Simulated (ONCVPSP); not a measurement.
**Pseudopotential generation for Ta: ONCV, PBEsol**

Task: generate the file, and judge it by its errors in other configurations, its logarithmic derivatives, its ghosts and its cutoff.

The numbers are computed with ONCVPSP 4.0.1.1 (patched build) (PBEsol, scalar-relativistic, spin-unpolarised reference atom).

### 1 The atom and the settings

Typed settings, in words:

```
element                 : tantalum (Ta, Z = 73)
type                    : optimised norm-conserving Vanderbilt (ONCV)
frozen core             : [Kr] 4d10 4f14
valence charge          : 13
reference configuration : 5s2 5p6 5d3 6s1 (charge +1)
partial waves           : 5s+6s: rc 1.68 bohr, ncon 3, nbas 6, qcut 7 1/bohr, 2 projectors; 5p: rc 1.20 bohr, ncon 4, nbas 7, qcut 6.7 1/bohr, 2 projectors, debl 3.9 Ha; 5d: rc 1.64 bohr, ncon 4, nbas 8, qcut 4.2 1/bohr, 2 projectors, debl 2 Ha
local potential         : polynomial inside 1.10 bohr (lpopt 1, dvloc0 4 Ha)
core correction         : Teter function, fcfact 6, rcfact 1.6
```

The outer shells as boxes (Hund's rule for the drawing; the calculation is spin-unpolarised):

```
[Kr] core
4d [↑↓][↑↓][↑↓][↑↓][↑↓]
4f [↑↓][↑↓][↑↓][↑↓][↑↓][↑↓][↑↓]
5s [↑↓]
5p [↑↓][↑↓][↑↓]
5d [↑ ][↑ ][↑ ][  ][  ]
6s [↑ ]
```

The nodes and maxima of the atom's own shells, from an earlier all-electron run, set the scale for the radii.

All-electron outer shells of the reference configuration (PBEsol, scalar-relativistic, ld1.x):

```json
{"shell": "5s", "level (eV)": "-80.26", "outermost node (bohr)": "0.54", "outermost maximum (bohr)": "0.98"}
{"shell": "5p", "level (eV)": "-46.66", "outermost node (bohr)": "0.58", "outermost maximum (bohr)": "1.13"}
{"shell": "4f", "level (eV)": "-31.96", "outermost node (bohr)": "–", "outermost maximum (bohr)": "0.44"}
{"shell": "6s", "level (eV)": "-11.66", "outermost node (bohr)": "1.32", "outermost maximum (bohr)": "2.68"}
{"shell": "5d", "level (eV)": "-10.53", "outermost node (bohr)": "0.65", "outermost maximum (bohr)": "1.56"}
{"shell": "6p", "level (eV)": "-6.59", "outermost node (bohr)": "1.58", "outermost maximum (bohr)": "3.44"}
```

### 2 The generation run

Contents of Ta.dat:

```
# ATOM AND REFERENCE CONFIGURATION
# atsym  z   nc   nv     iexc    psfile
  Ta 73.00   10    4  -116133      upf
#
#   n    l    f
    1    0    2.00
    2    0    2.00
    2    1    6.00
    3    0    2.00
    3    1    6.00
    3    2   10.00
    4    0    2.00
    4    1    6.00
    4    2   10.00
    4    3   14.00
    5    0    2.00
    5    1    6.00
    5    2    3.00
    6    0    1.00
#
# PSEUDOPOTENTIAL AND OPTIMIZATION
# lmax
    2
#
#   l,   rc,      ep,       ncon, nbas, qcut
    0    1.68    0.00    3    6    7.00
    1    1.20    0.00    4    7    6.70
    2    1.64    0.00    4    8    4.20
#
# LOCAL POTENTIAL
# lloc, lpopt,  rc(5),   dvloc0
    4    1    1.10    4.00
#
# VANDERBILT-KLEINMAN-BYLANDER PROJECTORs
# l, nproj, debl
    0    2    3.00
    1    2    3.90
    2    2    2.00
#
# MODEL CORE CHARGE
# icmod, fcfact, rcfact
    3    6.00    1.60
#
# LOG DERIVATIVE ANALYSIS
# epsh1, epsh2, depsh
   -4.00    5.00    0.02
#
# OUTPUT GRID
# rlmax, drl
    6.00    0.01
#
# TEST CONFIGURATIONS
# ncnf
    4
# nvcnf
#   n    l    f
    4
    5    0    2.00
    5    1    6.00
    5    2    3.00
    6    0    2.00
#
    4
    5    0    2.00
    5    1    6.00
    5    2    3.00
    6    0    0.00
#
    4
    5    0    2.00
    5    1    6.00
    5    2    2.00
    6    0    0.00
#
    4
    5    0    2.00
    5    1    6.00
    5    2    4.00
    6    0    1.00
#
```

Started as:

```
oncvpsp.x < Ta.dat > Ta.out
```

What the program wrote to Ta.out (without the consistency checks and plot data):

```text
ONCVPSP  (Optimized Norm-Conservinng Vanderbilt PSeudopotential)
scalar-relativistic version 4.0.1.1, modified

#   n    l    f        energy (Ha)
    1    0    2.00    -2.4752207E+03
    2    0    2.00    -4.2549778E+02
    2    1    6.00    -3.7293238E+02
    3    0    2.00    -9.7670605E+01
    3    1    6.00    -8.2039339E+01
    3    2   10.00    -6.3799703E+01
    4    0    2.00    -2.0113101E+01
    4    1    6.00    -1.4985476E+01
    4    2   10.00    -8.4250833E+00
    4    3   14.00    -1.1743611E+00
    5    0    2.00    -2.9493841E+00
    5    1    6.00    -1.7146864E+00
    5    2    3.00    -3.8708451E-01
    6    0    1.00    -4.2848476E-01

Reference configufation results
  iterations    33
  all-electron total energy (Ha)   -1.55995965D+04

Begin loop to  construct optimized pseudo wave functions
and semi-local pseudopoentials for all angular momenta

Calculating optimized projector #   1

 for l=   0

    Fraction of norm inside rc  0.931094
    Optimizing pswf for qcut=   6.99 a_B^-1,  ecut=  24.41 Ha
    Residual kinetic energy error=  9.29D-06 Ha

    Energy error per electron        Cutoff
         Ha          eV             Ha
         0.01000     0.27211       13.67
         0.00100     0.02721       17.94
         0.00010     0.00272       21.02
         0.00001     0.00027       24.30

Calculating optimized projector #   2

 for l=   0

    Fraction of norm inside rc  0.062465
    Optimizing pswf for qcut=   6.99 a_B^-1,  ecut=  24.41 Ha
    Residual kinetic energy error=  5.44D-06 Ha

    Energy error per electron        Cutoff
         Ha          eV             Ha
         0.01000     0.27211       11.18
         0.00100     0.02721       16.71
         0.00010     0.00272       20.54
         0.00001     0.00027       23.60

   Wellstate for l =  1  n =  7
     eigenvalue =   2.1853
     asymptotic potential =   2.6853
     half-point radius =  2.8544

Calculating optimized projector #   1

 for l=   1

    Fraction of norm inside rc  0.459038
    Optimizing pswf for qcut=   6.71 a_B^-1,  ecut=  22.51 Ha
    Residual kinetic energy error=  7.16D-03 Ha

    Energy error per electron        Cutoff
         Ha          eV             Ha
         0.01000     0.27211       21.05
         0.00100     0.02721       72.34
         0.00010     0.00272       96.78
         0.00001     0.00027      110.80

Calculating optimized projector #   2

 for l=   1

    Fraction of norm inside rc  0.052322
    Optimizing pswf for qcut=   6.71 a_B^-1,  ecut=  22.51 Ha
    Residual kinetic energy error=  3.62D-03 Ha

    Energy error per electron        Cutoff
         Ha          eV             Ha
         0.01000     0.27211       18.08
         0.00100     0.02721       38.14
         0.00010     0.00272      121.72
         0.00001     0.00027      146.67

   Wellstate for l =  2  n =  7
     eigenvalue =   1.6129
     asymptotic potential =   2.1129
     half-point radius =  4.0613

Calculating optimized projector #   1

 for l=   2

    Fraction of norm inside rc  0.354954
    Optimizing pswf for qcut=   4.20 a_B^-1,  ecut=   8.83 Ha
    Residual kinetic energy error=  1.64D-02 Ha

    Energy error per electron        Cutoff
         Ha          eV             Ha
         0.01000     0.27211        9.61
         0.00100     0.02721       23.77
         0.00010     0.00272       77.17
         0.00001     0.00027       89.66

Calculating optimized projector #   2

 for l=   2

    Fraction of norm inside rc  0.089197
    Optimizing pswf for qcut=   4.20 a_B^-1,  ecut=   8.83 Ha
    Residual kinetic energy error=  2.42D-02 Ha

    Energy error per electron        Cutoff
         Ha          eV             Ha
         0.01000     0.27211       10.17
         0.00100     0.02721       14.39
         0.00010     0.00272       43.83
         0.00001     0.00027      107.34

Construct Vanderbilt / Kleinmman-Bylander projectors

B matrix Hermiticity error, ll=   0
   1   2    3.4419E-04

  Orthonormal projector coefficients  9.7945E+00  1.7977E+00

B matrix Hermiticity error, ll=   1
   1   2   -5.4604E-04

  Orthonormal projector coefficients  1.0119E+01  2.1659E+00

B matrix Hermiticity error, ll=   2
   1   2   -1.6321E-04

  Orthonormal projector coefficients  4.9243E+00  2.4100E+00

Model core correction analysis
  based on d2Exc/dn_idn_j

d2excae - all-electron derivatives

   -2.719286D-02   -2.380403D-02   -1.040599D-02   -1.967430D-03
   -2.380403D-02   -2.408411D-02   -1.443176D-02   -3.480534D-03
   -1.040596D-02   -1.443159D-02   -2.032174D-02   -1.786494D-02
   -1.967188D-03   -3.479575D-03   -1.785771D-02   -3.359364D-02

d2excps - pseudofunction derivatives with no core correction

   -4.874315D-02   -3.438002D-02   -1.317942D-02   -4.092684D-03
   -3.438115D-02   -3.246058D-02   -1.715407D-02   -4.338461D-03
   -1.317967D-02   -1.715402D-02   -2.165948D-02   -1.827535D-02
   -4.093700D-03   -4.337509D-03   -1.826773D-02   -3.407806D-02

rms 2nd derivative error    7.077193E-03

rmatch, rhocmatch    0.9773    9.2149

Teter function model core charge with specified parameters

d2excps - pseudofunction derivatives with core correction

   -2.101881D-02   -1.802329D-02   -8.294943D-03   -1.941103D-03
   -1.802326D-02   -1.905400D-02   -1.221828D-02   -3.444974D-03
   -8.294826D-03   -1.221807D-02   -1.905966D-02   -1.794406D-02
   -1.940879D-03   -3.444128D-03   -1.793653D-02   -3.368309D-02

rms 2nd derivative error    3.067828E-03

Pseudoatom total energy  -58.566337

Diagnostic tests using Vanderbilt-Kleinman-Bylander pseudopotentials
  1 or more projectors used as specified by nproj input data

   l    rcore       rmatch      e in        delta e   norm test  slope test

   0   1.6844462   1.7355896  -2.9493841   0.0000106   1.0002048   1.0002022
   0   1.6844462   1.7355896  -0.4284848   0.0000065   1.0000541   1.0000388

   1   1.2049533   1.2415383  -1.7146864  -0.0000160   1.0001501   1.0002147
   1   1.2049533   1.2415383   2.1853136   0.0000161   1.0006249   1.0006249

   2   1.6446187   1.6945529  -0.3870845   0.0000064   1.0000630   1.0000963
   2   1.6446187   1.6945529   1.6129155   0.0000090   1.0003275   1.0003275

 Testing for bound ghosts
   n   l    E NL Schr. Eq   E Basis Diag.   E Cutoff

   1   0       -2.949373       -2.949375     45.28
   2   0       -0.428478       -0.382715     45.28

   2   1       -1.714702       -1.712147    152.39

   3   2       -0.387078       -0.375156    126.95

 Testing for highly-localized positive-energy ghosts
       l    <radius>/rc     E Basis Diag.   E Cutoff

Test configuration 0

   n   l     f        eae           eps        diff
   1   0  2.0000-2475.22065207
   2   0  2.0000 -425.49777891
   2   1  6.0000 -372.93238287
   3   0  2.0000  -97.67060523
   3   1  6.0000  -82.03933869
   3   2 10.0000  -63.79970284
   4   0  2.0000  -20.11310129
   4   1  6.0000  -14.98547570
   4   2 10.0000   -8.42508333
   4   3 14.0000   -1.17436111
   5   0  2.0000   -2.94938407   -2.94937346    1.06D-05
   5   1  6.0000   -1.71468639   -1.71470244   -1.60D-05
   5   2  3.0000   -0.38708451   -0.38707807    6.44D-06
   6   0  1.0000   -0.42848476   -0.42847830    6.46D-06

    Total energies and differences
      AE_ref= -1.55995965D+04  AE_tst= -1.55995965D+04  dif=  0.00D+00
      PS_ref= -5.85663365D+01  PS_tst= -5.85663365D+01  dif=  7.11D-14
      PSP excitation error= -7.11D-14

Test configuration 1

   n   l     f        eae           eps        diff
   1   0  2.0000-2474.95329610
   2   0  2.0000 -425.23221155
   2   1  6.0000 -372.66675161
   3   0  2.0000  -97.40491763
   3   1  6.0000  -81.77364814
   3   2 10.0000  -63.53412610
   4   0  2.0000  -19.84736048
   4   1  6.0000  -14.71977069
   4   2 10.0000   -8.15949377
   4   3 14.0000   -0.90886811
   5   0  2.0000   -2.68386489   -2.68288836    9.77D-04
   5   1  6.0000   -1.44852857   -1.44857130   -4.27D-05
   5   2  3.0000   -0.13305646   -0.13325290   -1.96D-04
   6   0  2.0000   -0.20104675   -0.20090405    1.43D-04

    Total energies and differences
      AE_ref= -1.55995965D+04  AE_tst= -1.55999090D+04  dif= -3.13D-01
      PS_ref= -5.85663365D+01  PS_tst= -5.88789339D+01  dif= -3.13D-01
      PSP excitation error=  3.00D-05

Test configuration 2

   n   l     f        eae           eps        diff
   1   0  2.0000-2475.53019363
   2   0  2.0000 -425.80487387
   2   1  6.0000 -373.23957773
   3   0  2.0000  -97.97747807
   3   1  6.0000  -82.34621868
   3   2 10.0000  -64.10648313
   4   0  2.0000  -20.42005018
   4   1  6.0000  -15.29240130
   4   2 10.0000   -8.73188249
   4   3 14.0000   -1.48090065
   5   0  2.0000   -3.25551570   -3.25740911   -1.89D-03
   5   1  6.0000   -2.02035430   -2.02075468   -4.00D-04
   5   2  3.0000   -0.67342967   -0.67327830    1.51D-04

    Total energies and differences
      AE_ref= -1.55995965D+04  AE_tst= -1.55990461D+04  dif=  5.50D-01
      PS_ref= -5.85663365D+01  PS_tst= -5.80156676D+01  dif=  5.51D-01
      PSP excitation error= -2.64D-04

Test configuration 3

   n   l     f        eae           eps        diff
   1   0  2.0000-2475.99542761
   2   0  2.0000 -426.27188003
   2   1  6.0000 -373.70662739
   3   0  2.0000  -98.44125399
   3   1  6.0000  -82.81001753
   3   2 10.0000  -64.57084315
   4   0  2.0000  -20.88374210
   4   1  6.0000  -15.75631864
   4   2 10.0000   -9.19613166
   4   3 14.0000   -1.94413165
   5   0  2.0000   -3.71461076   -3.72140812   -6.80D-03
   5   1  6.0000   -2.46886269   -2.47369850   -4.84D-03
   5   2  2.0000   -1.07050603   -1.07310812   -2.60D-03

    Total energies and differences
      AE_ref= -1.55995965D+04  AE_tst= -1.55981784D+04  dif=  1.42D+00
      PS_ref= -5.85663365D+01  PS_tst= -5.71468968D+01  dif=  1.42D+00
      PSP excitation error= -1.35D-03

Test configuration 4

   n   l     f        eae           eps        diff
   1   0  2.0000-2474.89379720
   2   0  2.0000 -425.16953593
   2   1  6.0000 -372.60417891
   3   0  2.0000  -97.34307194
   3   1  6.0000  -81.71180257
   3   2 10.0000  -63.47198828
   4   0  2.0000  -19.78535318
   4   1  6.0000  -14.65761439
   4   2 10.0000   -8.09702364
   4   3 14.0000   -0.84637614
   5   0  2.0000   -2.62169379   -2.62126936    4.24D-04
   5   1  6.0000   -1.39091204   -1.39021468    6.97D-04
   5   2  4.0000   -0.09793409   -0.09776497    1.69D-04
   6   0  1.0000   -0.18337296   -0.18362493   -2.52D-04

    Total energies and differences
      AE_ref= -1.55995965D+04  AE_tst= -1.55998320D+04  dif= -2.36D-01
      PS_ref= -5.85663365D+01  PS_tst= -5.88016682D+01  dif= -2.35D-01
      PSP excitation error= -2.01D-04
```

Run time: 4 s. Hardware: 1 thread of Intel Xeon 6975P-C, shared host.

All-electron and pseudo partial waves u(r) = r·R(r), from the program's wave files:

| r (bohr) | 5s AE | 5s PS | 5d AE | 5d PS |
| --- | --- | --- | --- | --- |
| 0.084 | -0.0533 | 0.0850 | 0.1747 | 0.0005 |
| 0.168 | 0.3909 | 0.1744 | 0.1357 | 0.0040 |
| 0.252 | -0.1620 | 0.2714 | -0.1088 | 0.0141 |
| 0.336 | -0.5790 | 0.3772 | -0.2800 | 0.0344 |
| 0.420 | -0.5298 | 0.4905 | -0.3101 | 0.0670 |
| 0.504 | -0.1911 | 0.6074 | -0.2354 | 0.1119 |
| 0.588 | 0.2242 | 0.7220 | -0.1063 | 0.1671 |
| 0.672 | 0.5916 | 0.8274 | 0.0406 | 0.2304 |
| 0.756 | 0.8632 | 0.9165 | 0.1839 | 0.3006 |
| 0.840 | 1.0332 | 0.9832 | 0.3128 | 0.3764 |
| 0.924 | 1.1159 | 1.0235 | 0.4228 | 0.4551 |
| 1.008 | 1.1312 | 1.0354 | 0.5130 | 0.5314 |
| 1.092 | 1.0984 | 1.0195 | 0.5846 | 0.5987 |
| 1.176 | 1.0344 | 0.9791 | 0.6392 | 0.6516 |
| 1.260 | 0.9519 | 0.9185 | 0.6791 | 0.6886 |
| 1.344 | 0.8607 | 0.8437 | 0.7065 | 0.7119 |
| 1.428 | 0.7675 | 0.7607 | 0.7235 | 0.7254 |
| 1.512 | 0.6769 | 0.6749 | 0.7318 | 0.7321 |
| 1.596 | 0.5917 | 0.5913 | 0.7330 | 0.7330 |
| 1.680 | 0.5133 | 0.5132 | 0.7286 | 0.7285 |
| 1.764 | 0.4425 | 0.4424 | 0.7196 | 0.7196 |
| 1.848 | 0.3796 | 0.3795 | 0.7071 | 0.7071 |
| 1.932 | 0.3241 | 0.3241 | 0.6919 | 0.6919 |
| 2.016 | 0.2758 | 0.2757 | 0.6746 | 0.6745 |
| 2.100 | 0.2339 | 0.2338 | 0.6557 | 0.6556 |
| 2.184 | 0.1978 | 0.1978 | 0.6356 | 0.6356 |

Densities times 4π (e/bohr³); a dash where the program caps the true core:

| r (bohr) | pseudo valence | true core | model core |
| --- | --- | --- | --- |
| 0.084 | 2.196 | – | 54.79 |
| 0.252 | 2.905 | – | 50.92 |
| 0.420 | 4.517 | – | 43.95 |
| 0.588 | 6.533 | – | 35.14 |
| 0.756 | 8.392 | 43.12 | 25.94 |
| 0.924 | 9.134 | 13.12 | 17.59 |
| 1.092 | 7.881 | 4.512 | 10.88 |
| 1.260 | 5.637 | 1.741 | 6.066 |
| 1.428 | 3.648 | 0.7311 | 3.005 |
| 1.596 | 2.279 | 0.3256 | 1.29 |
| 1.764 | 1.429 | 0.1509 | 0.4601 |
| 1.932 | 0.919 | 0.07215 | 0.1259 |
| 2.100 | 0.6127 | 0.03537 | 0.02171 |

### 3 The configuration tests of the same run

The tests as a table, with energies relative to 5s2 5p6 5d3 6s1.

| valence configuration | charge | ΔE all-electron (eV) | error AE − PS (meV) |
| --- | --- | --- | --- |
| 5s2 5p6 5d3 6s2 | 0 | -8.505 | +0.8 |
| 5s2 5p6 5d3 6s0 | +2 | 14.977 | -7.2 |
| 5s2 5p6 5d2 6s0 | +3 | 38.588 | -37 |
| 5s2 5p6 5d4 6s1 | 0 | -6.409 | -5.5 |

### 4 Scattering by logarithmic derivatives

Taken from the files of the generation run. The phase is arctan(r·R′/R) of the radial function R, unwrapped, with energies in Ha. A pole is an energy at which the radial function vanishes at the test radius. The pseudo phase is shifted by a multiple of π to meet the all-electron one at the reference energy. Levels narrower than the energy grid can be missing from the poles. The last column is the largest difference on the grid between −0.5 and +0.5 Ha.

| channel | radius (bohr) | reference (Ha) | poles AE | poles PS | window around the reference with phases within 0.05 rad (Ha) | largest difference near zero (rad) |
| --- | --- | --- | --- | --- | --- | --- |
| s | 1.70 | -0.43 | -2.41 | -2.41 | the whole range | 0.000 |
| p | 1.22 | -1.71 | 3.48 | 3.48 | the whole range | 0.000 |
| d | 1.66 | -0.39 | 1.90 | 1.90 | the whole range | 0.000 |

Phases (rad) along the scan:

| E (Ha) | s AE | s PS | p AE | p PS |
| --- | --- | --- | --- | --- |
| -3.98 | 0.819 | 0.819 | 0.513 | 0.511 |
| -3.50 | -0.227 | -0.227 | 0.218 | 0.216 |
| -3.02 | -1.264 | -1.264 | -0.153 | -0.154 |
| -2.54 | -1.533 | -1.533 | -0.519 | -0.519 |
| -2.06 | -1.652 | -1.652 | -0.805 | -0.805 |
| -1.58 | -1.733 | -1.733 | -1.006 | -1.006 |
| -1.10 | -1.807 | -1.807 | -1.144 | -1.144 |
| -0.62 | -1.891 | -1.891 | -1.243 | -1.243 |
| -0.14 | -2.006 | -2.006 | -1.316 | -1.316 |
| 0.34 | -2.192 | -2.192 | -1.373 | -1.373 |
| 0.82 | -2.547 | -2.549 | -1.417 | -1.418 |
| 1.30 | -3.196 | -3.202 | -1.455 | -1.455 |
| 1.78 | -3.833 | -3.842 | -1.486 | -1.486 |
| 2.26 | -4.175 | -4.183 | -1.513 | -1.513 |
| 2.74 | -4.351 | -4.359 | -1.538 | -1.538 |
| 3.22 | -4.454 | -4.462 | -1.560 | -1.560 |
| 3.70 | -4.521 | -4.531 | -1.580 | -1.580 |
| 4.18 | -4.570 | -4.581 | -1.600 | -1.600 |
| 4.66 | -4.606 | -4.622 | -1.619 | -1.619 |

### 5 Plane-wave cutoff and ghosts

From the same output: the cutoffs (Ha) at which the residual kinetic energy of the hardest occupied pseudo-wave falls to 1 and 0.1 mHa per electron are 72 Ha and 97 Ha.

The program's own ghost test: no bound ghost flagged; no localised positive-energy state flagged.

Cutoff (Ha) at which the first wave of each channel reaches a given error (Ha per electron):

| error | s | p | d |
| --- | --- | --- | --- |
| 1.0e-02 | 13.7 | 21.0 | 9.6 |
| 3.2e-03 | 15.9 | 33.2 | 11.9 |
| 1.0e-03 | 17.9 | 72.3 | 23.8 |
| 3.2e-04 | 19.4 | 87.4 | 58.5 |
| 1.0e-04 | 21.0 | 96.8 | 77.2 |
| 3.2e-05 | 22.6 | 103.7 | 84.6 |
| 1.0e-05 | 24.3 | 110.8 | 89.7 |

### 6 Summary of results

| quantity | value |
| --- | --- |
| cutoffs for 1 and 0.1 mHa per electron, occupied waves | 72 Ha and 97 Ha |
| bound ghosts | none found |
| GHOST(+) flags | none at low energy |
| largest test error (AE − PS) | -37 meV, for 5s2 5p6 5d2 6s0 |
| largest phase difference near zero energy, channels read | 0.000 rad |
| rms error of d²Exc/dn², without and with the model core | 7.08 and 3.07 mHa |

In words: The worst unpolarised test, 5s2 5p6 5d2 6s0, is off by 37 meV on 38.6 eV; by total energies transferability rates as fair. By its cutoff, 72 Ha for the looser tolerance, it is very hard. At the looser tolerance the 5p wave is the slowest; 5d needs 24 Ha. It is free of bound ghosts as far as tested. Near zero energy the phases of the channels with partial waves agree within 0.001 rad. 
